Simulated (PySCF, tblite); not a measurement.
**C₆H₁₀BBrO: geometry, infrared bands and NMR shifts**

What infrared bands and NMR shifts should C₆H₁₀BBrO (`C=C[C@@H]1COC[C@H]1BBr`) show?

The runs use tblite 0.8.0 and PySCF 2.14.0, with density-fitted response routines of our own; the level of theory stands in each step. All values are computed, except where a source is named. Atoms are numbered from 0 throughout.

### Step 1. The starting structure

19 atoms, charge 0, multiplicity 1; geometry from: force field or distance geometry start.

Bonds of the start (Å): C0–C1 1.35, C1–C2 1.51, C2–C3 1.51, C3–O4 1.41, O4–C5 1.41, C5–C6 1.53, C6–B7 1.61, B7–Br8 2.00, C6–C2 1.52, C0–H9 1.07, C0–H10 1.08, C1–H11 1.07, C2–H12 1.12, C3–H13 1.12, C3–H14 1.10, C5–H15 1.13, C5–H16 1.10, C6–H17 1.11, B7–H18 1.18.

### Step 2. Relaxing the molecule with GFN2-xTB

What the job is given:

```
{"job": {"kind": "relax", "xc": "GFN2-xTB", "basis": "xTB"}, "charge": 0, "multiplicity": 1}
C      2.806900     0.012300     0.165600
C      1.594600     0.349100    -0.332100
C      0.334800    -0.103700     0.363700
C      0.111100    -1.598700     0.275600
O     -1.273000    -1.877600     0.228300
C     -1.946100    -0.647900     0.039600
C     -0.919000     0.424200    -0.316000
B     -1.338400     1.890300     0.185800
Br    -1.484500     3.384800    -1.129500
H      3.696200     0.354200    -0.327000
H      2.885000    -0.594100     1.060400
H      1.548300     0.963300    -1.210500
H      0.343400     0.207800     1.442800
H      0.552300    -2.104800     1.173900
H      0.589200    -2.023100    -0.622800
H     -2.479100    -0.402600     0.999700
H     -2.692200    -0.744100    -0.766300
H     -0.791200     0.425700    -1.418600
H     -1.548100     2.093900     1.333400
```

The run is started by

```
OMP_NUM_THREADS=1 python probes_run.py task.json out
```

The driver reads the jobs from task.json and runs them one after another.

Log:

```text
step      E/eV     max force
  0    -743.29589    2.389
  1    -743.45997    2.014
  2    -743.55068    0.942
  3    -743.59363    0.393
  4    -743.60481    0.346
  5    -743.61030    0.224
  6    -743.61458    0.144
  7    -743.61673    0.101
  8    -743.61806    0.112
  9    -743.61897    0.080
 10    -743.61965    0.055
 11    -743.62018    0.045
 12    -743.62066    0.063
 13    -743.62113    0.069
 14    -743.62162    0.061
 15    -743.62214    0.060
 16    -743.62272    0.056
 17    -743.62334    0.054
 18    -743.62387    0.055
 19    -743.62427    0.049
 20    -743.62460    0.040
 21    -743.62494    0.043
 22    -743.62536    0.056
 23    -743.62588    0.066
 24    -743.62646    0.052
 25    -743.62713    0.058
 26    -743.62797    0.074
 27    -743.62907    0.092
 28    -743.63042    0.095
 29    -743.63183    0.109
 30    -743.63317    0.117
 31    -743.63464    0.111
 32    -743.63650    0.123
 33    -743.63863    0.130
 34    -743.64042    0.088
 35    -743.64146    0.060
 36    -743.64210    0.068
 37    -743.64265    0.062
 38    -743.64316    0.074
 39    -743.64357    0.071
 40    -743.64405    0.069
 41    -743.64464    0.065
 42    -743.64545    0.060
 43    -743.64598    0.061
 44    -743.64668    0.077
 45    -743.64741    0.085
 46    -743.64843    0.083
 47    -743.64960    0.091
 48    -743.65077    0.074
 49    -743.65174    0.061
 50    -743.65254    0.056
 51    -743.65329    0.079
 52    -743.65414    0.093
 53    -743.65509    0.072
 54    -743.65610    0.067
 55    -743.65702    0.083
 56    -743.65788    0.100
 57    -743.65882    0.071
 58    -743.66000    0.073
 59    -743.66061    0.072
 60    -743.66186    0.071
 61    -743.66302    0.092
 62    -743.66459    0.098
 63    -743.66641    0.096
 64    -743.66838    0.150
 65    -743.67110    0.208
 66    -743.67451    0.190
 67    -743.68044    0.252
 68    -743.68276    0.135
 69    -743.68646    0.155
 70    -743.68898    0.411
 71    -743.69464    0.136
 72    -743.69647    0.109
 73    -743.69788    0.161
 74    -743.69890    0.095
 75    -743.70074    0.089
 76    -743.70201    0.082
 77    -743.70388    0.084
 78    -743.70488    0.085
 79    -743.70578    0.082
 80    -743.70666    0.075
 81    -743.70769    0.078
 82    -743.70881    0.092
 83    -743.70978    0.091
 84    -743.71070    0.070
 85    -743.71164    0.064
 86    -743.71258    0.060
 87    -743.71362    0.059
 88    -743.71429    0.050
 89    -743.71482    0.067
 90    -743.71540    0.067
 91    -743.71616    0.048
 92    -743.71667    0.044
 93    -743.71705    0.057
 94    -743.71725    0.047
 95    -743.71745    0.034
 96    -743.71765    0.025
 97    -743.71785    0.026
 98    -743.71804    0.032
 99    -743.71828    0.065
100    -743.71863    0.042
101    -743.71919    0.040
102    -743.71976    0.052
103    -743.72019    0.052
104    -743.72062    0.059
105    -743.72099    0.035
106    -743.72120    0.026
107    -743.72132    0.050
108    -743.72140    0.032
109    -743.72149    0.018
110    -743.72158    0.013
111    -743.72163    0.017
112    -743.72166    0.016
113    -743.72169    0.012
114    -743.72172    0.013
115    -743.72175    0.013
116    -743.72181    0.023
117    -743.72189    0.037
118    -743.72200    0.047
119    -743.72214    0.048
120    -743.72233    0.039
121    -743.72258    0.032
122    -743.72292    0.049
123    -743.72333    0.059
124    -743.72379    0.059
125    -743.72430    0.050
126    -743.72488    0.056
127    -743.72548    0.049
128    -743.72539    0.107
129    -743.72612    0.048
130    -743.72640    0.032
131    -743.72675    0.029
132    -743.72701    0.039
133    -743.72719    0.038
134    -743.72738    0.031
135    -743.72752    0.024
136    -743.72761    0.021
137    -743.72766    0.017
138    -743.72770    0.015
139    -743.72774    0.014
140    -743.72780    0.014
141    -743.72785    0.014
142    -743.72789    0.014
143    -743.72794    0.017
144    -743.72800    0.017
145    -743.72808    0.018
146    -743.72812    0.012
147    -743.72812    0.030
148    -743.72817    0.013
149    -743.72820    0.012
150    -743.72827    0.019
151    -743.72834    0.031
152    -743.72846    0.041
153    -743.72864    0.038
154    -743.72891    0.037
155    -743.72918    0.041
156    -743.72932    0.045
157    -743.72949    0.049
158    -743.72966    0.035
159    -743.72977    0.017
160    -743.72985    0.017
161    -743.72988    0.019
162    -743.72994    0.016
163    -743.72996    0.014
164    -743.72999    0.012
165    -743.73002    0.011
166    -743.73006    0.019
167    -743.73012    0.027
168    -743.73018    0.029
169    -743.73027    0.026
170    -743.73037    0.026
171    -743.73047    0.028
172    -743.73057    0.022
173    -743.73064    0.018
174    -743.73070    0.016
175    -743.73075    0.016
176    -743.73078    0.016
177    -743.73080    0.011
178    -743.73082    0.008
```

Along the way: (not every step is listed)

```
step  energy from step 0 (eV)  largest force (eV/Å)
   0                   0.0000                2.3894
   1                  -0.1641                2.0136
   2                  -0.2548                0.9416
   3                  -0.2977                0.3928
   4                  -0.3089                0.3460
   5                  -0.3144                0.2242
   6                  -0.3187                0.1440
   7                  -0.3208                0.1009
   8                  -0.3222                0.1123
  24                  -0.3306                0.0516
  40                  -0.3482                0.0695
  56                  -0.3620                0.1000
  72                  -0.4006                0.1087
  88                  -0.4184                0.0502
 104                  -0.4247                0.0589
 120                  -0.4264                0.0394
 136                  -0.4317                0.0214
 152                  -0.4326                0.0405
 168                  -0.4343                0.0286
 173                  -0.4348                0.0178
 174                  -0.4348                0.0164
 175                  -0.4349                0.0158
 176                  -0.4349                0.0162
 177                  -0.4349                0.0114
 178                  -0.4349                0.0079
```

Distances of close pairs at the start and the end, largest changes first:

```
  bond  before (Å)  after (Å)  change (Å)
B7–Br8       1.996      1.858      -0.138
 C2–C6       1.521      1.565      +0.045
 C2–C3       1.514      1.551      +0.037
 C6–B7       1.605      1.571      -0.035
 C0–C1       1.353      1.320      -0.033
C2–H12       1.123      1.095      -0.028
C5–H15       1.125      1.101      -0.024
C3–H13       1.121      1.099      -0.023
```

The final coordinates are the input of the step that follows.

### Step 3. Infrared spectrum with GFN2-xTB

What the job is given:

```
{"job": {"kind": "ir", "xc": "GFN2-xTB", "basis": "xTB"}, "charge": 0, "multiplicity": 1}
C      2.611412     0.695879     0.003074
C      1.579525     0.020277    -0.467545
C      0.349671    -0.292101     0.318574
C     -0.057536    -1.787631     0.254003
O     -1.329081    -1.864729    -0.347916
C     -1.981566    -0.646339    -0.080350
C     -0.905955     0.433004    -0.271412
B     -1.109477     1.810824     0.454374
Br    -0.220391     3.318677    -0.168697
H      3.471876     0.915201    -0.604199
H      2.638361     1.063312     1.016318
H      1.572197    -0.331170    -1.491227
H      0.500138     0.000513     1.362895
H     -0.089346    -2.210546     1.267730
H      0.634072    -2.378497    -0.351087
H     -2.364031    -0.631648     0.952283
H     -2.817610    -0.554676    -0.774478
H     -0.730185     0.536617    -1.349411
H     -1.761879     1.912284     1.423247
```

Log:

```text
mode    cm-1     km/mol
  1      25.9      1.63
  2      32.7      2.82
  3      71.2      1.79
  4     134.1     10.47
  5     173.7      3.60
  6     227.6      1.17
  7     267.5      4.58
  8     311.4      0.10
  9     356.2      4.86
 10     422.7      1.16
 11     579.6     14.19
 12     647.3     14.69
 13     681.0     65.55
 14     694.8      7.77
 15     749.0     14.57
 16     852.0     13.19
 17     899.0     13.20
 18     943.0      1.55
 19     974.3     11.57
 20     980.7     47.22
 21    1004.0     39.33
 22    1021.4      0.53
 23    1024.1     22.81
 24    1035.5     33.44
 25    1055.9     23.78
 26    1088.4     29.76
 27    1109.9     68.96
 28    1130.9     39.82
 29    1185.2     49.20
 30    1202.6      7.85
 31    1231.0     13.90
 32    1267.5      9.86
 33    1269.6      6.19
 34    1290.5     10.15
 35    1302.0      5.36
 36    1312.0      3.75
 37    1327.6     46.35
 38    1417.7      0.89
 39    1479.8      1.26
 40    1482.9      0.40
 41    1711.5      6.61
 42    2633.3     75.11
 43    2855.4     55.80
 44    2876.0     55.10
 45    2919.6     36.55
 46    2933.6     53.81
 47    2969.9     24.40
 48    2996.0     30.85
 49    3059.2     21.25
 50    3099.6     23.48
 51    3135.8     27.38
```

Which atoms move in the most intense modes:

```
cm⁻¹  km/mol                                   atoms
 681    65.5                       H18 47 %, B7 32 %
 981    47.2     C3 26 %, C5 23 %, O4 18 %, H14 12 %
1110    69.0    H17 22 %, B7 16 %, C6 15 %, H18 14 %
1185    49.2  H14 15 %, H17 15 %, H16 14 %, H13 12 %
2633    75.1                                H18 92 %
2855    55.8                                H15 92 %
2876    55.1                                H13 89 %
2934    53.8                                H12 87 %
```

### Step 4. NMR shieldings: PBE0/pcSseg-1

Same as in step 3 but for these lines:

```diff
@@ -1,2 +1,2 @@
-{"job": {"kind": "ir", "xc": "GFN2-xTB", "basis": "xTB"}, "charge": 0, "multiplicity": 1}
+{"job": {"kind": "nmr", "xc": "PBE0", "basis": "pcSseg-1"}, "charge": 0, "multiplicity": 1}
 C      2.611412     0.695879     0.003074
```

Method: GIAO PBE0/pcSseg-1 NMR shielding, non-relativistic, gas phase.

Log:

```text
coarse grid: 73496 points
cycle   1  E = -2907.7847664427  dE =  4.017e-02  |g| = 8.966e-01  |ddm| = 4.024e+00
cycle   2  E = -2907.7372948910  dE =  4.747e-02  |g| = 8.716e-01  |ddm| = 1.176e+00
cycle   3  E = -2907.8530763406  dE = -1.158e-01  |g| = 2.553e-01  |ddm| = 8.729e-01
cycle   4  E = -2907.8635250262  dE = -1.045e-02  |g| = 5.293e-02  |ddm| = 1.895e-01
cycle   5  E = -2907.8639878912  dE = -4.629e-04  |g| = 1.397e-02  |ddm| = 5.669e-02
cycle   6  E = -2907.8640326931  dE = -4.480e-05  |g| = 4.618e-03  |ddm| = 1.841e-02
cycle   7  E = -2907.8640379426  dE = -5.249e-06  |g| = 1.408e-03  |ddm| = 5.152e-03
final grid: 156464 points
cycle   8  E = -2907.8640104469  dE =  7.528e-07  |g| = 2.287e-03  |ddm| = 3.733e-03
cycle   9  E = -2907.8640077115  dE =  2.735e-06  |g| = 3.977e-03  |ddm| = 4.855e-03
cycle  10  E = -2907.8640117861  dE = -4.075e-06  |g| = 2.072e-04  |ddm| = 3.200e-03
cycle  11  E = -2907.8640117971  dE = -1.100e-08  |g| = 2.366e-05  |ddm| = 2.190e-04
cycle  12  E = -2907.8640117972  dE = -1.046e-10  |g| = 9.192e-06  |ddm| = 2.540e-05
converged SCF energy = -2907.8640117972

GIAO shielding tensors (ppm)
atom      isotropic    diamagn.    paramagn.     s11        s22        s33       span
  0 C       63.408     253.823    -190.415    -47.484     78.651    159.059    206.543
  1 C       37.942     256.170    -218.228    -82.545     52.605    143.766    226.311
  2 C      137.174     249.965    -112.791    102.514    142.601    166.406     63.892
  3 C      109.746     245.076    -135.329     68.930    102.111    158.198     89.268
  4 O      263.739     396.948    -133.209    182.344    254.593    354.280    171.936
  5 C      108.697     245.688    -136.991     63.623    105.460    157.009     93.386
  6 C      129.906     253.252    -123.346    102.093    143.281    144.345     42.252
  7 B       20.468     189.788    -169.321    -42.774     -5.991    110.168    152.942
  8 Br    1985.243    3124.515   -1139.272   1274.806   1880.286   2800.637   1525.831
  9 H       26.387      29.094      -2.707     22.944     25.830     30.388      7.444
 10 H       26.608      31.973      -5.365     21.838     26.744     31.242      9.404
 11 H       25.818      32.573      -6.755     22.749     25.673     29.032      6.283
 12 H       29.389      34.641      -5.252     26.047     29.349     32.769      6.722
 13 H       27.634      29.894      -2.260     22.552     27.145     33.206     10.654
 14 H       27.718      29.980      -2.262     23.353     27.171     32.630      9.277
 15 H       27.817      30.219      -2.402     22.509     26.875     34.067     11.558
 16 H       27.283      28.727      -1.444     22.781     26.384     32.685      9.904
 17 H       29.693      33.465      -3.772     25.818     30.161     33.100      7.282
 18 H       24.172      29.090      -4.917     21.207     23.993     27.317      6.110
```

Wall time 1.9 min (1 thread of Arm Neoverse N1, shared host); peak memory 1 GiB.

Shifts follow as δ = σ(reference) − σ, with reference shieldings (ppm) from runs at the same level and on the same kind of geometry: 1H TMS 31.72, 13C TMS 186.9, 17O H2O 336.1, 11B BF3·OEt2 100.1, 79Br HBr 2622. The references are single molecules in the gas phase, so shifts against H2O, NH3, PH3, H3PO4 or CFCl3 are not on the usual liquid scales and can be off by tens of ppm.

```
atoms                          environment  σ (ppm)  δ (ppm)  δ scaled to CDCl3
   C1                            alkene CH     37.9    149.0              143.5
   C0                 terminal =CH2 carbon     63.4    123.5              118.6
   C5                  sp3 CH2 bonded to O    108.7     78.2               74.4
   C3                  sp3 CH2 bonded to O    109.7     77.2               73.4
   C6                   sp3 CH bonded to B    129.9     57.0               53.7
   C2                       allylic sp3 CH    137.2     49.8               46.6
  H18  hydrogen on a boron bonded to C, Br    24.17     7.54                  –
  H11             hydrogen on an alkene CH    25.82     5.90               5.67
   H9   hydrogen on a terminal =CH2 carbon    26.39     5.33               5.13
  H10   hydrogen on a terminal =CH2 carbon    26.61     5.11               4.92
  H16   hydrogen on an sp3 CH2 bonded to O    27.28     4.43               4.29
  H13   hydrogen on an sp3 CH2 bonded to O    27.63     4.08               3.95
  H14   hydrogen on an sp3 CH2 bonded to O    27.72     4.00               3.88
  H15   hydrogen on an sp3 CH2 bonded to O    27.82     3.90               3.78
  H12        hydrogen on an allylic sp3 CH    29.39     2.33               2.30
  H17    hydrogen on an sp3 CH bonded to B    29.69     2.02               2.01
   O4                         ether oxygen    263.7     72.3                  –
   B7             boron bonded to C, Br, H     20.5     79.6                  –
  Br8                  bromine bonded to B     1985      637                  –
```

The scaled column applies a straight-line fit of computed shieldings to shifts measured in CDCl3, with any fitted terms for Cl, Br or S neighbours (root-mean-square error 0.16 ppm for H, 1.9 ppm for C).

The run also stored atomic charges by several schemes (e):

```
atoms  Mulliken    IAO  Hirshfeld  ESP fit
   C0     -0.12  -0.32      -0.11    -0.43
   C1     -0.14  -0.13      -0.04    -0.27
   C2     -0.41  -0.12      -0.02    -0.01
   C3      0.20  -0.06       0.00     0.06
   O4     -0.51  -0.39      -0.15    -0.43
   C5      0.15  -0.05       0.00     0.14
   C6     -0.41  -0.27      -0.11     0.19
   B7      0.37   0.03       0.13    -0.05
  Br8     -0.20   0.03      -0.02    -0.06
```

Mayer bond orders: C0–C1 1.98, C1–C2 0.99, C2–C3 0.97, C3–O4 0.94, O4–C5 0.93, C5–C6 1.02, C6–B7 0.95, B7–Br8 1.20, C6–C2 0.93.

Ring of atoms C2, C3, O4, C5, C6: NICS(0) -7.8, NICS(1) -3.7, NICS(1)zz -5.8 ppm (means of both faces).

Orbitals, density, ELF and potential are computed afterwards from the orbital file.

Frontier orbitals at PBE0/pcSseg-1, with the share of their density that lies nearest to each atom:

```
orbital  energy (eV)                      lies on
   HOMO        -7.29    O4 39 %; C0 15 %; C1 10 %
   LUMO        -1.56  B7 53 %; Br8 16 %; H18 13 %
```

ELF in a plane through or near 7 of the atoms.

Ten even steps from '0' (0.00) to '9' (1.00):
```
0000000000000000000000000000
0000000000123310000000000000
0000000002467753000000000000
0000000015854774100000000000
0000000037644374100000000000
0000000037723385110000000000
0000000004776641220000000000
0000000000011279840000000000
0000354466410242563443000000
0005999869754562892886100000
0007999857438563442663100000
0003998556246441378300000000
0000001234410254736840000000
0000000121004996268740000000
0000000000009997003200000000
0000000000007996000000000000
0000000000000110000000000000
0000000000000000000000000000
0000000000000000000000000000
0000000000000000000000000000
```
The map spans 12.4 Å across and 11.6 Å up, centred on the molecule. Atoms in the plane (x, y in Å): C1 (-1.5, -0.5), O4 (1.8, -1.4), C5 (2.1, -0.1), C6 (0.7, 0.6), Br8 (-0.8, 3.2), H9 (-3.6, -0.2), H14 (0.1, -2.5).

log10 of the density (e/Å³) in the same plane.

Values, 10 rows by 14 columns:
```
-4.0 -4.0 -4.0 -4.0 -3.6 -3.2 -2.8 -3.2 -4.0 -4.0 -4.0 -4.0 -4.0 -4.0
-4.0 -4.0 -4.0 -4.0 -2.5 -1.3 -0.9 -1.4 -2.4 -3.6 -4.0 -4.0 -4.0 -4.0
-4.0 -4.0 -4.0 -3.1 -1.6  0.0  2.3 -0.3 -1.3 -2.4 -3.5 -4.0 -4.0 -4.0
-4.0 -4.0 -3.7 -2.8 -1.8 -0.7 -0.2 -0.2 -0.7 -1.7 -2.8 -3.7 -4.0 -4.0
-4.0 -3.4 -1.8 -1.0 -0.8 -1.0 -1.1  0.2  0.2 -0.5 -1.0 -2.1 -3.5 -4.0
-4.0 -2.9 -1.0  0.3  0.1  1.4  0.0 -0.2 -0.2  0.8 -0.5 -1.9 -3.3 -4.0
-4.0 -3.8 -2.4 -1.7 -1.3 -0.8 -1.0 -0.2  0.3  1.0 -1.1 -2.8 -4.0 -4.0
-4.0 -4.0 -4.0 -3.4 -2.8 -2.4 -1.1 -0.2 -1.2 -1.3 -2.2 -4.0 -4.0 -4.0
-4.0 -4.0 -4.0 -4.0 -4.0 -3.8 -2.8 -2.3 -2.8 -3.6 -4.0 -4.0 -4.0 -4.0
-4.0 -4.0 -4.0 -4.0 -4.0 -4.0 -4.0 -4.0 -4.0 -4.0 -4.0 -4.0 -4.0 -4.0
```
The map spans 12.4 Å across and 11.6 Å up, centred on the molecule. Atoms in the plane (x, y in Å): C1 (-1.5, -0.5), O4 (1.8, -1.4), C5 (2.1, -0.1), C6 (0.7, 0.6), Br8 (-0.8, 3.2), H9 (-3.6, -0.2), H14 (0.1, -2.5).

On the surface of density 0.002 e/bohr³ the electrostatic potential runs from -1.47 V near O4 to 1.11 V near B7.

### Step 5. Results

```
                                   quantity                                                           value
  strongest single infrared mode (GFN2-xTB)                                            2633 cm⁻¹, 75 km/mol
               zero-point energy (GFN2-xTB)                                                   93.6 kcal/mol
     13C shifts against TMS (PBE0/pcSseg-1)                        149.0, 123.5, 78.2, 77.2, 57.0, 49.8 ppm
      1H shifts against TMS (PBE0/pcSseg-1)  7.54, 5.90, 5.33, 5.11, 4.43, 4.08, 4.00, 3.90, 2.33, 2.02 ppm
     17O shifts against H2O (PBE0/pcSseg-1)                                                        72.3 ppm
11B shifts against BF3·OEt2 (PBE0/pcSseg-1)                                                        79.6 ppm
    79Br shifts against HBr (PBE0/pcSseg-1)                                                         637 ppm
      surface potential, least and greatest                                              -1.47 V and 1.11 V
```

In words: Relaxing lowered the energy by 0.435 eV in 178 steps; the close pair that moved most is B7–Br8, from 1.996 to 1.858 Å. No mode is imaginary among the 51: a minimum at this level. The strongest single mode, at 2633 cm⁻¹, moves mainly H18. GFN2-xTB is a fitted tight-binding method: band positions and strengths are rough. Its intensities can rank the bands wrongly. C1 (alkene CH) lies farthest downfield among carbon, at 149.0 ppm; the olefinic region. At PBE0/pcSseg-1: Shielding is most anisotropic at Br8 (span 1526 ppm, paramagnetic term -1139 ppm). At PBE0/pcSseg-1, counted by nearest atom on the grid, the HOMO lies on O4 39 %; C0 15 %, the LUMO on B7 53 %; Br8 16 %. Spin-orbit coupling is left out, which matters for shieldings and couplings at and beside the heavy atoms.
